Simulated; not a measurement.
**Alloy of ZnGeP2 and CdGeP2 (15 of 16 Zn sites exchanged), 64 atoms**

How does this alloy cell relax, and what gap do PBEsol and HSE06 give?

Method: density functional theory, PAW datasets, plane waves.

**1. Starting point**

64 atoms (15 Cd, 16 Ge, 32 P, 1 Zn); a = 11.392 Å, b = 11.392 Å, c = 10.830 Å, α = 90.00°, β = 90.00°, γ = 90.01°. All atoms were shaken off their sites by about 0.02 Å along each axis.

The runs, in order: (2) PBEsol cell relaxation at the single k point (¼, ¼, ¼), on 1 × NVIDIA GB200 with 8 threads of Arm Neoverse-V2; (3) HSE06 single point at the Γ point alone, on 1 × NVIDIA GB200 with 8 threads of Arm Neoverse-V2.

**2. PBEsol relaxation of the cell and the positions**

File in.yaml:

```yaml
crystal:
  lattice:
    - [11.392180, -0.000686, -0.000242]
    - [-0.000686, 11.392180, -0.000242]
    - [-0.000228, -0.000228, 10.830112]
  atoms:
    - { symbol: Cd, position: [0.001980, 0.000350, 0.001705] }
    - { symbol: Cd, position: [0.002448, 0.500037, 0.998783] }
    - { symbol: Cd, position: [0.500150, 0.999511, 0.001611] }
    - { symbol: Cd, position: [0.497776, 0.499043, 0.999889] }
    - { symbol: Cd, position: [0.002462, 0.249776, 0.246704] }
    - { symbol: Cd, position: [0.001384, 0.750286, 0.248920] }
    - { symbol: Cd, position: [0.500116, 0.246027, 0.247880] }
    - { symbol: Cd, position: [0.501739, 0.748973, 0.250538] }
    - { symbol: Cd, position: [0.251001, 0.501317, 0.753090] }
    - { symbol: Cd, position: [0.748335, 0.998721, 0.748883] }
    - { symbol: Cd, position: [0.750385, 0.499665, 0.749115] }
    - { symbol: Cd, position: [0.247424, 0.247774, 0.501638] }
    - { symbol: Cd, position: [0.250147, 0.749346, 0.502879] }
    - { symbol: Cd, position: [0.753401, 0.250115, 0.500598] }
    - { symbol: Cd, position: [0.747201, 0.747993, 0.500823] }
    - { symbol: Ge, position: [0.997258, 0.998325, 0.497503] }
    - { symbol: Ge, position: [0.000207, 0.500023, 0.495624] }
    - { symbol: Ge, position: [0.501046, 0.001146, 0.501745] }
    - { symbol: Ge, position: [0.499416, 0.504579, 0.500889] }
    - { symbol: Ge, position: [0.252234, 0.000883, 0.247291] }
    - { symbol: Ge, position: [0.248802, 0.498831, 0.246503] }
    - { symbol: Ge, position: [0.752469, 0.001173, 0.251457] }
    - { symbol: Ge, position: [0.748159, 0.500593, 0.249971] }
    - { symbol: Ge, position: [0.249528, 0.248825, 0.002689] }
    - { symbol: Ge, position: [0.250504, 0.752229, 0.004610] }
    - { symbol: Ge, position: [0.753626, 0.249546, 0.999322] }
    - { symbol: Ge, position: [0.749602, 0.749937, 0.998879] }
    - { symbol: Ge, position: [0.003057, 0.248417, 0.753624] }
    - { symbol: Ge, position: [0.997862, 0.748144, 0.749196] }
    - { symbol: Ge, position: [0.500555, 0.248993, 0.752378] }
    - { symbol: Ge, position: [0.503584, 0.752088, 0.749284] }
    - { symbol: P, position: [0.139153, 0.125807, 0.124668] }
    - { symbol: P, position: [0.139248, 0.627927, 0.126790] }
    - { symbol: P, position: [0.640217, 0.124570, 0.128083] }
    - { symbol: P, position: [0.638111, 0.623913, 0.127199] }
    - { symbol: P, position: [0.111317, 0.126746, 0.624875] }
    - { symbol: P, position: [0.109930, 0.625831, 0.627992] }
    - { symbol: P, position: [0.610298, 0.124117, 0.626428] }
    - { symbol: P, position: [0.610030, 0.625466, 0.627515] }
    - { symbol: P, position: [0.362775, 0.373998, 0.122734] }
    - { symbol: P, position: [0.361916, 0.874797, 0.126583] }
    - { symbol: P, position: [0.862770, 0.371904, 0.124215] }
    - { symbol: P, position: [0.861236, 0.877474, 0.123491] }
    - { symbol: P, position: [0.377785, 0.109139, 0.376279] }
    - { symbol: P, position: [0.372848, 0.612545, 0.375442] }
    - { symbol: P, position: [0.873357, 0.110696, 0.377011] }
    - { symbol: P, position: [0.875195, 0.612629, 0.372880] }
    - { symbol: P, position: [0.125801, 0.385579, 0.378959] }
    - { symbol: P, position: [0.123792, 0.889114, 0.375918] }
    - { symbol: P, position: [0.622870, 0.390866, 0.374104] }
    - { symbol: P, position: [0.624347, 0.889190, 0.376630] }
    - { symbol: P, position: [0.125838, 0.363206, 0.878166] }
    - { symbol: P, position: [0.127447, 0.857586, 0.875361] }
    - { symbol: P, position: [0.624105, 0.362334, 0.876727] }
    - { symbol: P, position: [0.626949, 0.862127, 0.874973] }
    - { symbol: P, position: [0.387383, 0.375189, 0.622428] }
    - { symbol: P, position: [0.388405, 0.873027, 0.625079] }
    - { symbol: P, position: [0.892341, 0.374669, 0.629290] }
    - { symbol: P, position: [0.886270, 0.875743, 0.625122] }
    - { symbol: P, position: [0.377158, 0.138620, 0.875220] }
    - { symbol: P, position: [0.375426, 0.637486, 0.877284] }
    - { symbol: P, position: [0.873904, 0.135203, 0.875498] }
    - { symbol: P, position: [0.874925, 0.639359, 0.873409] }
    - { symbol: Zn, position: [0.244721, 0.000611, 0.750070] }
  symmetry: { detect: false }
kpoints:
  mp_grid: { grid: [1, 1, 1], shift: [0.25, 0.25, 0.25] }
hamiltonian:
  xc: pbesol
scf:
  occupations: { method: fermi_dirac, width: 0.01 }
relax:
  f_tol: 0.03
  max_steps: 80
  escape_saddle: false
  adjacent_minimum: "off"
  cell: { fix: [alpha, beta, gamma] }
output:
  forces: true
  eigenvalues: true
  populations: true
```

Run with:

```sh
dft run in.yaml --threads 8 --pin off --max-ram 118750MiB --runs-dir r --events-out ev --progress --plain --backend cuda --devices 0, --max-vram 170GiB
```

Output:

```text
Pseudopotentials: kind: paw
Functional definition: PBEsol
  exchange = pbesol_x
  correlation = pbesol_c
Crystal: 64 atoms, lattice volume = 1405.551 Å³
Basis set: ecut = 420 eV, 27421 PW (Γ), exchange–correlation on 160×160×150 points (8 copies of the dense FFT grid, shifted against one another)
Bands: 418, of which v1, the nominal top of the filled ones, is band 348 counted from 1 (347 counted from 0)
Symmetry: 1 space group operations
k-points: 1
Non-local potential: Cd, projectors of the file, l = 0: 3, l = 1: 2, l = 2: 2, l = 3: 1
Non-local potential: Ge, projectors of the file, l = 0: 2, l = 1: 2, l = 2: 3, l = 3: 1
Non-local potential: P, projectors of the file, l = 0: 2, l = 1: 2, l = 2: 2
Non-local potential: Zn, projectors of the file, l = 0: 2, l = 1: 2, l = 2: 3, l = 3: 1
PAW form: soft (Blöchl's): semilocal exchange-correlation on the pseudo side does not see the compensation charge
PAW frozen core: Cd, regenerated for the run's functional, and the local potential with it (the file was generated under x = pbe(κ = 0.804, μ = 0.2195149727645171), c = pbe(β = 0.06672455060314922))
PAW frozen core: Ge, regenerated for the run's functional, and the local potential with it (the file was generated under x = pbe(κ = 0.804, μ = 0.2195149727645171), c = pbe(β = 0.06672455060314922))
PAW frozen core: P, regenerated for the run's functional, and the local potential with it (the file was generated under x = pbe(κ = 0.804, μ = 0.2195149727645171), c = pbe(β = 0.06672455060314922))
PAW frozen core: Zn, regenerated for the run's functional, and the local potential with it (the file was generated under x = pbe(κ = 0.804, μ = 0.2195149727645171), c = pbe(β = 0.06672455060314922))
PAW one-centre angular grid: Cd, 590 points (default); XC on 64 Gauss nodes
PAW one-centre angular grid: Ge, 590 points (default); XC on 64 Gauss nodes
PAW one-centre angular grid: P, 110 points (default); XC on 64 Gauss nodes
PAW one-centre angular grid: Zn, 590 points (default); XC on 64 Gauss nodes
Initial density: superposition of atomic densities (neutral atoms: chi_scale 0, normalization atom), corrected by the library's trained network
Initial wavefunctions: pseudopotential atomic-orbital guess
Functional: x = pbesol(κ = 0.804, μ = 0.12345679012345678), c = pbesol(β = 0.046)
SCF iter   1: F=—  HF=-217785.074243 eV  |F-HF|=—  |Δ(HF+E_count)|=         —  Δρ=5.10e-3  dr2=4.40e-1  ethr=1.77e-3  ⟨swp⟩=7.0  Hψ=1649  notcnv=0  defer=45
preconditioner: auto → Resta (q_TF=auto, 2.427 Å⁻¹)  ε∞=5.4  [insulator: Δε(μ)=1.386 eV  Ē_g=9.674 eV  σ=0.010 eV  W_gap=1.00  n_scr=340 (ndim 8)  ℏωp=20.2 eV  f_vac=0.024  D(μ)=0.00/eV (n_scr^D=0)  ε∞_Penn≈5.4]
SCF iter   2: F=—  HF=-217784.939777 eV  |F-HF|=—  |Δ(HF+E_count)|=   1.34e-1  Δρ=2.08e-3  dr2=8.11e-2  ethr=6.33e-5  ⟨swp⟩=2.0  Hψ=693  notcnv=0  defer=65
SCF iter   3: F=—  HF=-217784.925815 eV  |F-HF|=—  |Δ(HF+E_count)|=   1.40e-2  Δρ=6.93e-4  dr2=8.21e-3  ethr=1.17e-5  ⟨swp⟩=5.0  Hψ=573  notcnv=0  defer=65
SCF iter   4: F=—  HF=-217784.928306 eV  |F-HF|=—  |Δ(HF+E_count)|=   2.49e-3  Δρ=4.36e-4  dr2=2.20e-3  ethr=1.18e-6  ⟨swp⟩=2.0  Hψ=566  notcnv=0  defer=65
SCF iter   5: F=—  HF=-217784.919447 eV  |F-HF|=—  |Δ(HF+E_count)|=   8.86e-3  Δρ=1.48e-4  dr2=3.60e-4  ethr=3.15e-7  ⟨swp⟩=2.0  Hψ=587  notcnv=0  defer=65
SCF iter   6: F=—  HF=-217784.920077 eV  |F-HF|=—  |Δ(HF+E_count)|=   6.29e-4  Δρ=5.08e-5  dr2=3.79e-5  ethr=5.17e-8  ⟨swp⟩=2.0  Hψ=453  notcnv=0  defer=65
SCF iter   7: F=—  HF=-217784.930292 eV  |F-HF|=—  |Δ(HF+E_count)|=   1.02e-2  Δρ=1.28e-5  dr2=2.58e-6  ethr=5.44e-9  ⟨swp⟩=2.0  Hψ=641  notcnv=0  defer=65
SCF iter   8: F=—  HF=-217784.930293 eV  |F-HF|=—  |Δ(HF+E_count)|=   1.20e-6  Δρ=4.24e-6  dr2=2.12e-7  ethr=3.70e-10  ⟨swp⟩=2.0  Hψ=641  notcnv=0  defer=65
SCF iter   9: F=-217784.930294 eV  HF=-217784.930293 eV  |F-HF|=3.09e-8  |Δ(HF+E_count)|=   1.80e-7  Δρ=1.53e-6  dr2=2.86e-8  ethr=1.44e-11  ⟨swp⟩=14.0  Hψ=2316  notcnv=0
SCF 1 converged in 9 iterations: F = -217784.930294 eV  dr2 = 2.86e-8
[... 60 lines left out ...]
  atom  31  Ge    -0.00020591     0.00019198    -0.00084727
  atom  32  P     -0.00176862    -0.00012139     0.00242971
  atom  33  P     -0.00311256     0.00042050     0.00101128
  atom  34  P      0.00061034     0.00005896    -0.00135583
  atom  35  P      0.00073399    -0.00039208    -0.00026130
  atom  36  P     -0.00377692     0.00404283    -0.00370799
  atom  37  P      0.00004222     0.00195972    -0.00002469
  atom  38  P     -0.00180143    -0.00077323    -0.00070953
  atom  39  P     -0.00008315    -0.00012661    -0.00161446
  atom  40  P      0.00378551    -0.00138851    -0.00046246
  atom  41  P      0.00281768    -0.00110359     0.00165849
  atom  42  P      0.00109672     0.00133113    -0.00119612
  atom  43  P     -0.00031545    -0.00109328    -0.00027640
  atom  44  P     -0.00031000     0.00002364    -0.00209508
  atom  45  P      0.00147399    -0.00072109    -0.00001120
  atom  46  P      0.00079689     0.00198790     0.00006419
  atom  47  P     -0.00049223    -0.00004251    -0.00119133
  atom  48  P     -0.00128612     0.00232907    -0.00084260
  atom  49  P     -0.00233538    -0.00020034    -0.00044913
  atom  50  P     -0.00223855     0.00067643     0.00048216
  atom  51  P     -0.00028246    -0.00412506    -0.00134242
  atom  52  P     -0.00040460    -0.00087490     0.00061335
  atom  53  P     -0.00233345    -0.00195577     0.00299320
  atom  54  P     -0.00305354    -0.00163666     0.00115258
  atom  55  P      0.00064885    -0.00072978     0.00069323
  atom  56  P      0.00051554    -0.00048733     0.00001029
  atom  57  P      0.00263043    -0.00386552    -0.00574790
  atom  58  P     -0.00017660     0.00109299    -0.00163406
  atom  59  P      0.00088032    -0.00133391     0.00010728
  atom  60  P      0.00067816     0.00410168     0.00378109
  atom  61  P      0.00086384    -0.00015685     0.00103902
  atom  62  P     -0.00201896     0.00079749    -0.00154480
  atom  63  P      0.00089998     0.00139823     0.00285015
  atom  64  Zn     0.00227781    -0.00235398     0.00544338
  max |Σ_I F_I| component: 2.67e-6 eV/Å
--- Stress (GPa, compression-positive) ---
        0.005425      -0.470917      -0.417545
       -0.470917       0.001221      -0.420324
       -0.417545      -0.420324       0.005662
  P = ⅓ Tr σ = 0.0041 GPa (0.041 kbar)
--- Band table (eV) ---
[... 1 line left out ...]
--- Relaxed structure (5 steps of the walk, 5 accepted, 1 SCFs on fresh bases) ---
  F+E_penalty+E_count = -217785.63937560 eV   max|allowed force component| = 5.748e-3 eV/Å   (the final SCF, on the basis selected at the relaxed cell)
  cell:  # Å, volume = 1405.5108 Å³
    - [11.388119322807322, -0.0006857519580261548, -0.00024216564461392083]
    - [-0.0006857554845947683, 11.388060758221224, -0.00024216563785617293]
    - [-0.00022791752039762753, -0.0002279163418779421, 10.837581987444969]
  atoms:
    - { symbol: Cd, position: [0.001338109991458945, -0.0014675554629629839, 2.667445344399446e-5] }
    - { symbol: Cd, position: [-0.00041603326557748004, 0.500500048934818, 1.0012617367971113] }
[... 62 atoms left out; the next input holds them all, rounded ...]
--- Löwdin populations: 64 sites ---
  site symbol       q [e]
     0     Cd     18.7643
     1     Cd     18.7639
     2     Cd     18.7663
     3     Cd     18.7645
     4     Cd     18.7636
     5     Cd     18.7641
     6     Cd     18.7637
     7     Cd     18.7633
     8     Cd     18.7640
     9     Cd     18.7639
    10     Cd     18.7726
    11     Cd     18.7639
    12     Cd     18.7668
    13     Cd     18.7640
    14     Cd     18.7646
    15     Ge     13.7447
    16     Ge     13.7447
    17     Ge     13.7436
    18     Ge     13.7445
    19     Ge     13.7438
    20     Ge     13.7396
    21     Ge     13.7395
    22     Ge     13.7443
    23     Ge     13.7447
    24     Ge     13.7440
    25     Ge     13.7451
    26     Ge     13.7445
    27     Ge     13.7439
    28     Ge     13.7447
    29     Ge     13.7443
    30     Ge     13.7447
    31      P      5.5748
    32      P      5.5787
    33      P      5.5727
    34      P      5.5751
    35      P      5.5844
    36      P      5.5897
    37      P      5.5842
    38      P      5.5878
    39      P      5.5893
    40      P      5.5870
    41      P      5.5868
    42      P      5.5866
    43      P      5.5868
    44      P      5.5854
    45      P      5.5888
    46      P      5.5864
    47      P      5.5748
    48      P      5.5760
    49      P      5.5749
    50      P      5.5780
    51      P      5.5848
    52      P      5.5854
    53      P      5.5868
    54      P      5.5888
    55      P      5.5764
    56      P      5.5712
    57      P      5.5755
    58      P      5.5742
    59      P      5.5726
    60      P      5.5719
    61      P      5.5768
    62      P      5.5728
    63     Zn     10.7676
  spilling = 0.007576 (of n_electrons = 696.000000)
```

Wall time 6.2 s (1 × NVIDIA GB200 with 8 threads of Arm Neoverse-V2, shared host); peak host memory 2.1 GiB.

Step by step (solves on a freshly chosen basis count as rows, and their energies jump a little):

| accepted step | energy change (eV) | largest force component (eV/Å) | SCF cycles | pressure (GPa) |
| --- | --- | --- | --- | --- |
| 1 | 0.000 | 1.111 | 9 | 0.19 |
| 2 | -0.659 | 0.231 | 7 | -0.09 |
| 3 | -0.702 | 0.062 | 6 | -0.01 |
| 4 | -0.704 | 0.070 | 7 | -0.01 |
| 5 | -0.709 | 0.006 | 6 | 0.00 |
| 6 | -0.709 | 0.006 | 6 | 0.00 |

Largest shifts, less the median shift:

| atom | shift (Å) | dx | dy | dz |
| --- | --- | --- | --- | --- |
| P60 | 0.159 | -0.110 | -0.078 | -0.086 |
| P36 | 0.149 | 0.068 | -0.107 | 0.078 |
| P57 | 0.142 | -0.058 | 0.107 | 0.073 |
| P53 | 0.137 | 0.044 | 0.109 | -0.069 |
| Ge29 | 0.085 | 0.063 | 0.057 | 0.000 |
| Ge16 | 0.080 | 0.066 | 0.022 | 0.040 |
| Ge31 | 0.070 | -0.067 | 0.014 | 0.016 |
| Ge25 | 0.069 | 0.007 | 0.008 | -0.068 |

|  | before | after | change |
| --- | --- | --- | --- |
| a (Å) | 11.392 | 11.388 | -0.04 % |
| b (Å) | 11.392 | 11.388 | -0.04 % |
| c (Å) | 10.830 | 10.838 | +0.07 % |
| volume (Å³/atom) | 21.962 | 21.961 | -0.00 % |

Bond lengths by pair after relaxation (within a distance cut, which drops stretched bonds):

| pair | count | mean (Å) | spread (Å) | least | most |
| --- | --- | --- | --- | --- | --- |
| Cd–P | 60 | 2.533 | 0.007 | 2.521 | 2.555 |
| Ge–P | 64 | 2.337 | 0.008 | 2.320 | 2.359 |
| P–Zn | 4 | 2.392 | 0.003 | 2.389 | 2.395 |

Top filled level 7.789 eV, lowest empty level 9.223 eV: 1.43 eV apart at the single k point (¼, ¼, ¼).

**3. HSE06 single point**

File in.yaml:

```yaml
crystal:
  lattice:
    - [11.388119, -0.000686, -0.000242]
    - [-0.000686, 11.388061, -0.000242]
    - [-0.000228, -0.000228, 10.837582]
  atoms:
    - { symbol: Cd, position: [0.001338, 0.998532, 0.000027] }
    - { symbol: Cd, position: [0.999584, 0.500500, 0.001262] }
    - { symbol: Cd, position: [0.498157, 0.002269, 0.999973] }
    - { symbol: Cd, position: [0.500287, 0.499506, 0.000990] }
    - { symbol: Cd, position: [0.000046, 0.249746, 0.251297] }
    - { symbol: Cd, position: [0.000377, 0.749133, 0.252348] }
    - { symbol: Cd, position: [0.500788, 0.250173, 0.251995] }
    - { symbol: Cd, position: [0.500899, 0.749212, 0.251265] }
    - { symbol: Cd, position: [0.250648, 0.499556, 0.752329] }
    - { symbol: Cd, position: [0.750550, 0.999466, 0.751171] }
    - { symbol: Cd, position: [0.750404, 0.499652, 0.751651] }
    - { symbol: Cd, position: [0.248489, 0.248691, 0.503074] }
    - { symbol: Cd, position: [0.251794, 0.751608, 0.503348] }
    - { symbol: Cd, position: [0.750350, 0.250611, 0.502440] }
    - { symbol: Cd, position: [0.749368, 0.749927, 0.502443] }
    - { symbol: Ge, position: [0.003024, 0.000214, 0.501161] }
    - { symbol: Ge, position: [0.001188, 0.499919, 0.500320] }
    - { symbol: Ge, position: [0.498071, 0.000635, 0.500992] }
    - { symbol: Ge, position: [0.500318, 0.500367, 0.500265] }
    - { symbol: Ge, position: [0.250464, 0.000279, 0.249672] }
    - { symbol: Ge, position: [0.250454, 0.500358, 0.248370] }
    - { symbol: Ge, position: [0.750529, 0.000191, 0.250861] }
    - { symbol: Ge, position: [0.750639, 0.500378, 0.249773] }
    - { symbol: Ge, position: [0.250432, 0.247362, 0.998044] }
    - { symbol: Ge, position: [0.251087, 0.752853, 0.998326] }
    - { symbol: Ge, position: [0.750390, 0.249875, 0.999064] }
    - { symbol: Ge, position: [0.750838, 0.750638, 0.999422] }
    - { symbol: Ge, position: [0.003540, 0.247633, 0.750737] }
    - { symbol: Ge, position: [0.003327, 0.753063, 0.749152] }
    - { symbol: Ge, position: [0.497465, 0.246908, 0.748710] }
    - { symbol: Ge, position: [0.497669, 0.753263, 0.750786] }
    - { symbol: P, position: [0.139302, 0.124657, 0.125228] }
    - { symbol: P, position: [0.139781, 0.626486, 0.123471] }
    - { symbol: P, position: [0.639837, 0.125094, 0.125065] }
    - { symbol: P, position: [0.640265, 0.624837, 0.124348] }
    - { symbol: P, position: [0.117269, 0.117297, 0.632027] }
    - { symbol: P, position: [0.111239, 0.624238, 0.625505] }
    - { symbol: P, position: [0.610133, 0.123613, 0.624720] }
    - { symbol: P, position: [0.608006, 0.625826, 0.626679] }
    - { symbol: P, position: [0.360302, 0.372630, 0.123852] }
    - { symbol: P, position: [0.361119, 0.874483, 0.125797] }
    - { symbol: P, position: [0.859953, 0.373988, 0.124900] }
    - { symbol: P, position: [0.860676, 0.873901, 0.125640] }
    - { symbol: P, position: [0.373790, 0.110759, 0.375002] }
    - { symbol: P, position: [0.374163, 0.610053, 0.375468] }
    - { symbol: P, position: [0.875326, 0.110164, 0.377039] }
    - { symbol: P, position: [0.874086, 0.609670, 0.376454] }
    - { symbol: P, position: [0.125601, 0.389316, 0.374899] }
    - { symbol: P, position: [0.126027, 0.889068, 0.375062] }
    - { symbol: P, position: [0.625727, 0.389996, 0.375776] }
    - { symbol: P, position: [0.624135, 0.889495, 0.376417] }
    - { symbol: P, position: [0.124536, 0.359723, 0.876410] }
    - { symbol: P, position: [0.131304, 0.867081, 0.868959] }
    - { symbol: P, position: [0.622234, 0.357509, 0.874098] }
    - { symbol: P, position: [0.623835, 0.860962, 0.875956] }
    - { symbol: P, position: [0.389206, 0.374687, 0.624909] }
    - { symbol: P, position: [0.383320, 0.882379, 0.631837] }
    - { symbol: P, position: [0.892231, 0.373286, 0.626282] }
    - { symbol: P, position: [0.890415, 0.875264, 0.624408] }
    - { symbol: P, position: [0.367509, 0.131725, 0.867313] }
    - { symbol: P, position: [0.375347, 0.640032, 0.875888] }
    - { symbol: P, position: [0.875849, 0.138855, 0.875157] }
    - { symbol: P, position: [0.877239, 0.641798, 0.874193] }
    - { symbol: Zn, position: [0.249448, 0.998741, 0.750418] }
kpoints:
  mp_grid: { grid: [1, 1, 1] }
hamiltonian:
  xc: hse06
scf:
  occupations: { method: fermi_dirac, width: 0.01 }
output:
  forces: true
  eigenvalues: true
  populations: true
  eigenstates: { kpoints: [[0, 0, 0]], e_range: [-6.0, 6.0], localisation: true }
```

Run with:

```sh
dft run in.yaml --threads 8 --pin off --max-ram 118750MiB --runs-dir r --events-out ev --progress --plain --backend cuda --devices 0, --max-vram 170GiB
```

The log of this run was not kept. Its report gave:

| item | value |
| --- | --- |
| plane waves | 27429 |
| k points | 1 |
| bands | 418 |
| electrons | 696 |
| SCF iterations | 22 |
| outer exchange loops | 2 |
| free energy (eV) | -220127.2819 |
| E at zero smearing (eV) | -220127.2819 |
| Fermi energy (eV) | 8.593 |
| largest force (eV/Å) | 0.509 on atom 60 |

Wall time 23 s (1 × NVIDIA GB200 with 8 threads of Arm Neoverse-V2, shared host); peak host memory 4.7 GiB.

Top filled level 7.692 eV, lowest empty level 9.495 eV: 1.80 eV apart at the Γ point alone.

The states next to the gap (eigenstates.tsv), from the top filled level:

| level (eV) | spin | filling | atoms sharing it | main element | its share | largest atom |
| --- | --- | --- | --- | --- | --- | --- |
| -0.20 | both | 2.00 | 50.9 | P | 0.75 | – |
| -0.20 | both | 2.00 | 51.0 | P | 0.75 | – |
| 0.00 | both | 2.00 | 48.9 | P | 0.77 | – |
| 1.80 | both | 0.00 | 52.2 | P | 0.50 | – |
| 1.93 | both | 0.00 | 42.2 | P | 0.50 | – |
| 1.98 | both | 0.00 | 45.0 | P | 0.52 | – |
| 2.01 | both | 0.00 | 57.0 | P | 0.53 | – |
| 2.02 | both | 0.00 | 57.1 | P | 0.53 | – |

The largest force by HSE06 is 0.51 eV/Å, on P60: the geometry is not this level's minimum.

**4. Summary of results**

```
             level         time   k points  top filled to lowest empty (eV)
PBEsol, relaxation  6.2 s (GPU)  (¼, ¼, ¼)                             1.43
             HSE06   23 s (GPU)          Γ                             1.80
```

| quantity | value |
| --- | --- |
| relaxation | 6 recorded steps, 0.71 eV gained |
| largest shift | 0.16 Å (P60) |
| relaxed cell | a = 11.388 Å, b = 11.388 Å, c = 10.838 Å, α = 90.00°, β = 90.00°, γ = 90.01° |
| mean bonds | Cd–P 2.533, Ge–P 2.337, P–Zn 2.392 Å |

**In words.** The relaxation lowers the energy by 0.71 eV; the largest shift is 0.16 Å (P60), while the volume changes by -0.0 %. The mean lengths of the listed bonds run from Ge–P 2.34 Å to Cd–P 2.53 Å. The relaxation ran on other k points, so part of any difference from the later rows can come from the mesh. Spin–orbit coupling is left out, which matters for the band edges of the heavier elements here. With one k point the spacing samples only the states that fold onto it, so it can exceed the gap over the zone.
